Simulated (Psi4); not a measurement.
# UHF/cc-pVDZ run of C2F5 (pentafluoroethyl)

What is the vertical doublet–quartet gap of C2F5 (pentafluoroethyl) at UHF/cc-pVDZ? 

The calculation is run with Psi4 1.11.

1 further run of the same task is left out (set aside as unsound or not needed).

**1. The system as given**

The species is C2F5 (7 atoms), meant as a doublet with charge 0. As SMILES, `F[C](F)C(F)(F)F`. The coordinates come from a PBE0-D4/def2-TZVP relaxation.

Bond lengths: F1–C2 1.312 Å, C2–F3 1.312 Å, C2–C4 1.514 Å, C4–F5 1.327 Å, C4–F6 1.327 Å, C4–F7 1.338 Å. Angles: F1–C2–F3 112.2°, F1–C2–C4 114.4°, F3–C2–C4 114.4°, C2–C4–F5 109.8°, C2–C4–F6 109.7°, C2–C4–F7 111.6°, F5–C4–F6 109.4°, F5–C4–F7 108.1°, F6–C4–F7 108.1°.

**2. Energy and forces at UHF/cc-pVDZ**

Input file job.py:

```python
import psi4

psi4.set_memory('2200 MB')
psi4.set_num_threads(1)
psi4.set_output_file('c2f5.out', False)

mol = psi4.geometry("""
0 2
F      1.561030    -0.846020     0.512950
C      0.322010    -0.468420     0.723150
F     -0.464130    -1.481230     1.002660
C     -0.228340     0.480800    -0.320510
F      0.577960     1.527090    -0.444820
F     -1.434800     0.896110     0.043240
F     -0.333720    -0.108340    -1.516660
units angstrom
symmetry c1
no_reorient
no_com
""")

options = {'basis': 'cc-pVDZ', 'reference': 'uhf', 'puream': True, 'e_convergence': 1e-09, 'd_convergence': 1e-08, 'scf_type': 'pk', 'maxiter': 100}
psi4.set_options(options)

energy_value, wavefunction = psi4.gradient('scf', molecule=mol, return_wfn=True)
psi4.oeprop(wavefunction, 'WIBERG_LOWDIN_INDICES', 'MAYER_INDICES', 'LOWDIN_CHARGES', title='SCF')
print('gradient / Eh bohr^-1')
print(energy_value.np.round(6))
print(f'energy = {wavefunction.energy():.10f} Eh')
```

On the command line:

```sh
$ python job.py
```

c2f5.out:

```text
[...]
  Running in c1 symmetry.
[...]
  Nuclear repulsion =  346.112002362467138
[...]
  Multiplicity = 2
[...]
  Nalpha       = 29
  Nbeta        = 28
[...]
    Number of basis functions: 98
[...]
   @UHF iter   1:  -572.75528590998749   -5.68335e-01   6.07770e-03 DIIS/ADIIS
[...]
   @UHF iter  15:  -572.90592795931434   -2.95586e-12   7.62038e-09 DIIS
[...]
   @S^2 Observed:                7.562527525E-01
[...]
    Orbital Energies [Eh]
    ---------------------
    Alpha Occupied:
       1A    -26.376468     2A    -26.376451     3A    -26.372065
       4A    -26.372038     5A    -26.367708     6A    -11.544704
       7A    -11.462709     8A     -1.772178     9A     -1.739202
      10A     -1.680309    11A     -1.668893    12A     -1.667649
      13A     -1.094021    14A     -0.958763    15A     -0.882410
      16A     -0.864124    17A     -0.863877    18A     -0.819534
      19A     -0.814920    20A     -0.751927    21A     -0.734472
      22A     -0.733298    23A     -0.732679    24A     -0.694986
      25A     -0.686147    26A     -0.680444    27A     -0.670934
      28A     -0.623780    29A     -0.462457
    Alpha Virtual:
[...]
  @UHF Final Energy:  -572.90592795931434
   => Energetics <=
    Nuclear Repulsion Energy =            346.1120023624671376
    One-Electron Energy =               -1485.8630774773980647
    Two-Electron Energy =                 566.8451471556165870
    Total Energy =                       -572.9059279593143401
  UHF NO Occupations:
  HONO-2 :   27  A 1.9994473
  HONO-1 :   28  A 1.9983012
[...]
 Multipole Moments:
 ------------------------------------------------------------------------------------
     Multipole            Electronic (a.u.)      Nuclear  (a.u.)        Total (a.u.)
 ------------------------------------------------------------------------------------
 L = 1.  Multiply by 2.5417464519 to convert [e a0] to [Debye]
 Dipole X            :          0.5792416           -0.5308619            0.0483797
 Dipole Y            :          0.1146572           -0.0703545            0.0443027
 Dipole Z            :          2.5388268           -2.2824679            0.2563589
 Magnitude           :                                                    0.2646190
[...]
  -Total Gradient:
     Atom            X                  Y                   Z
    ------   -----------------  -----------------  -----------------
       1        0.010162561384    -0.002120021241     0.000373566477
       2       -0.000883390893     0.002370804624    -0.000523151363
       3       -0.006103420700    -0.007210084685     0.004291814783
       4        0.003462367390    -0.002312394248     0.011222236336
       5        0.012121914499     0.014118722132    -0.001885231291
       6       -0.017261200376     0.004885206341     0.005258020649
       7       -0.001498831302    -0.009732232923    -0.018737255594
[...]
```

On the terminal:

```text
gradient / Eh bohr^-1
[[ 0.010163 -0.00212   0.000374]
 [-0.000883  0.002371 -0.000523]
 [-0.006103 -0.00721   0.004292]
 [ 0.003462 -0.002312  0.011222]
 [ 0.012122  0.014119 -0.001885]
 [-0.017261  0.004885  0.005258]
 [-0.001499 -0.009732 -0.018737]]
energy = -572.9059279593 Eh
```

Run time: 12 s. Hardware: 1 thread of Intel Xeon 6975P-C (Granite Rapids), shared host; peak memory 0.37 GiB.

**3. The quartet, same level**

Input file c2f5.json:

```json
{
 "schema_name": "qcschema_input",
 "schema_version": 1,
 "molecule": {
  "schema_name": "qcschema_molecule",
  "schema_version": 2,
  "symbols": ["F", "C", "F", "C", "F", "F", "F"],
  "geometry": [2.94991917, -1.5987461, 0.96933502, 0.60851071, -0.88518551, 1.36655545, -0.87707859, -2.79911903, 1.8947528, -0.43150006, 0.90858032, -0.60567612, 1.09218611, 2.88578187, -0.84058797, -2.71137904, 1.69340248, 0.08171176, -0.6306394, -0.20473293, -2.86607202],
  "molecular_charge": 0,
  "molecular_multiplicity": 4,
  "fix_symmetry": "c1"
 },
 "driver": "gradient",
 "model": {
  "method": "scf",
  "basis": "cc-pVDZ"
 },
 "keywords": {
  "reference": "uhf",
  "puream": true,
  "e_convergence": 1e-09,
  "d_convergence": 1e-08,
  "scf_type": "pk",
  "maxiter": 100,
  "scf_properties": ["LOWDIN_CHARGES", "QUADRUPOLE", "WIBERG_LOWDIN_INDICES"]
 }
}
```

On the command line:

```sh
$ psi4 --qcschema c2f5.json -n 1 --memory 2200MB
```

stdout:

```text
[...]
  Running in c1 symmetry.
[...]
  Nuclear repulsion =  346.112002489475856
[...]
  Multiplicity = 4
[...]
  Nalpha       = 30
  Nbeta        = 27
[...]
    Number of basis functions: 98
[...]
   @UHF iter   1:  -572.27916903230994   -9.22179e-02   5.70681e-03 DIIS/ADIIS
[...]
   @UHF iter  19:  -572.42518708377065   -4.20641e-12   7.03430e-09 DIIS
[...]
   @S^2 Observed:                3.771803108E+00
[...]
  @UHF Final Energy:  -572.42518708377065
   => Energetics <=
    Nuclear Repulsion Energy =            346.1120024894758558
    One-Electron Energy =               -1485.0917443238322448
    Two-Electron Energy =                 566.5545547505857940
    Total Energy =                       -572.4251870837706520
  UHF NO Occupations:
  HONO-2 :   28  A 1.0000000
  HONO-1 :   29  A 1.0000000
[...]
 Multipole Moments:
 ------------------------------------------------------------------------------------
     Multipole            Electronic (a.u.)      Nuclear  (a.u.)        Total (a.u.)
 ------------------------------------------------------------------------------------
 L = 1.  Multiply by 2.5417464519 to convert [e a0] to [Debye]
 Dipole X            :         -0.0687753            0.0623769           -0.0063984
 Dipole Y            :          0.1130640            0.0082463            0.1213103
 Dipole Z            :         -0.1372803            0.2681329            0.1308526
 Magnitude           :                                                    0.1785484
 L = 2.  Multiply by 1.3450342976 to convert [e a0^2] to [Debye ang]
 Quadrupole XX       :       -197.2807690          169.0549750          -28.2257940
 Quadrupole XY       :         37.3591723          -37.7297419           -0.3705696
[...]
  -Total Gradient:
     Atom            X                  Y                   Z
    ------   -----------------  -----------------  -----------------
       1       -0.048075525105     0.048721919678     0.005665887075
       2        0.017692569846    -0.079138910195    -0.029543322649
       3        0.010977205203     0.067272872015    -0.008623506946
       4       -0.005017532545     0.079081383617     0.081182630076
       5       -0.004883470349    -0.063900172387    -0.007295058951
       6        0.035044655797    -0.051363110880    -0.017025758785
       7       -0.005737902846    -0.000673981848    -0.024360869821
[...]
```

The result, in JSON:

```text
{
 "driver": "gradient",
 "model": {
  "method": "scf",
  "basis": "cc-pVDZ"
 },
 "success": true,
 "return_result": [-0.04807552510524116, 0.04872191967830103, 0.00566588707483906, 0.0176925698463297, -0.0791389101951718, -0.02954332264942891, 0.01097720520294948, 0.06727287201530718, -0.008623506945747234, -0.005017532545037992, 0.0790813836171333, 0.08118263007567361, -0.004883470349281882, -0.06390017238747969, -0.0072950589506329405, 0.03504465579745475, -0.05136311087989773, -0.017025758785460615, -0.005737902845929406, -0.0006739818481120985, -0.024360869820512998],
 "properties": {
  "calcinfo_nbasis": 98,
  "calcinfo_nmo": 98,
  "calcinfo_nalpha": 30,
  "calcinfo_nbeta": 27,
  "calcinfo_natom": 7,
  "nuclear_repulsion_energy": 346.11200248947586,
  "return_energy": -572.4251870837707,
  "return_gradient": [-0.04807552510524116, 0.04872191967830103, 0.00566588707483906, 0.0176925698463297, -0.0791389101951718, -0.02954332264942891, 0.01097720520294948, 0.06727287201530718, -0.008623506945747234, -0.005017532545037992, 0.0790813836171333, 0.08118263007567361, -0.004883470349281882, -0.06390017238747969, -0.0072950589506329405, 0.03504465579745475, -0.05136311087989773, -0.017025758785460615, -0.005737902845929406, -0.0006739818481120985, -0.024360869820512998],
  "scf_one_electron_energy": -1485.0917443238322,
  "scf_two_electron_energy": 566.5545547505858,
  "scf_dipole_moment": [-0.006398403015720255, 0.1213102894117189, 0.1308526097293965],
  "scf_total_energy": -572.4251870837707,
  "scf_total_gradient": [-0.04807552510524116, 0.04872191967830103, 0.00566588707483906, 0.0176925698463297, -0.0791389101951718, -0.02954332264942891, 0.01097720520294948, 0.06727287201530718, -0.008623506945747234, -0.005017532545037992, 0.0790813836171333, 0.08118263007567361, -0.004883470349281882, -0.06390017238747969, -0.0072950589506329405, 0.03504465579745475, -0.05136311087989773, -0.017025758785460615, -0.005737902845929406, -0.0006739818481120985, -0.024360869820512998],
  "scf_iterations": 19
 }
}
```

It took 18 s on 1 thread of Intel Xeon 6975P-C (Granite Rapids), shared host; peak memory 0.38 GiB.

**4. What came out**

Level: UHF/cc-pVDZ.

| quantity | value |
| --- | --- |
| doublet: total energy | -572.90593 Eh |
| doublet: dipole moment | 0.67 D |
| doublet: HOMO energy (highest over α and β) | -12.58 eV |
| doublet: LUMO energy (lowest over α and β) | 2.56 eV |
| doublet: ⟨S²⟩ | 0.756 |
| doublet: largest force on an atom | 1.088 eV/Å |
| quartet: total energy | -572.42519 Eh |
| quartet: dipole moment | 0.45 D |
| quartet: HOMO energy (highest over α and β) | -3.42 eV |
| quartet: ⟨S²⟩ | 3.772 |
| quartet: largest force on an atom | 5.834 eV/Å |
| vertical energy of the quartet above the doublet | 13.082 eV |

What this shows: At this shape the quartet lies 13.08 eV (1262 kJ/mol) above the doublet. The largest force (doublet) is 1.09 eV/Å: the shape isn't a stationary point for this species at this level.
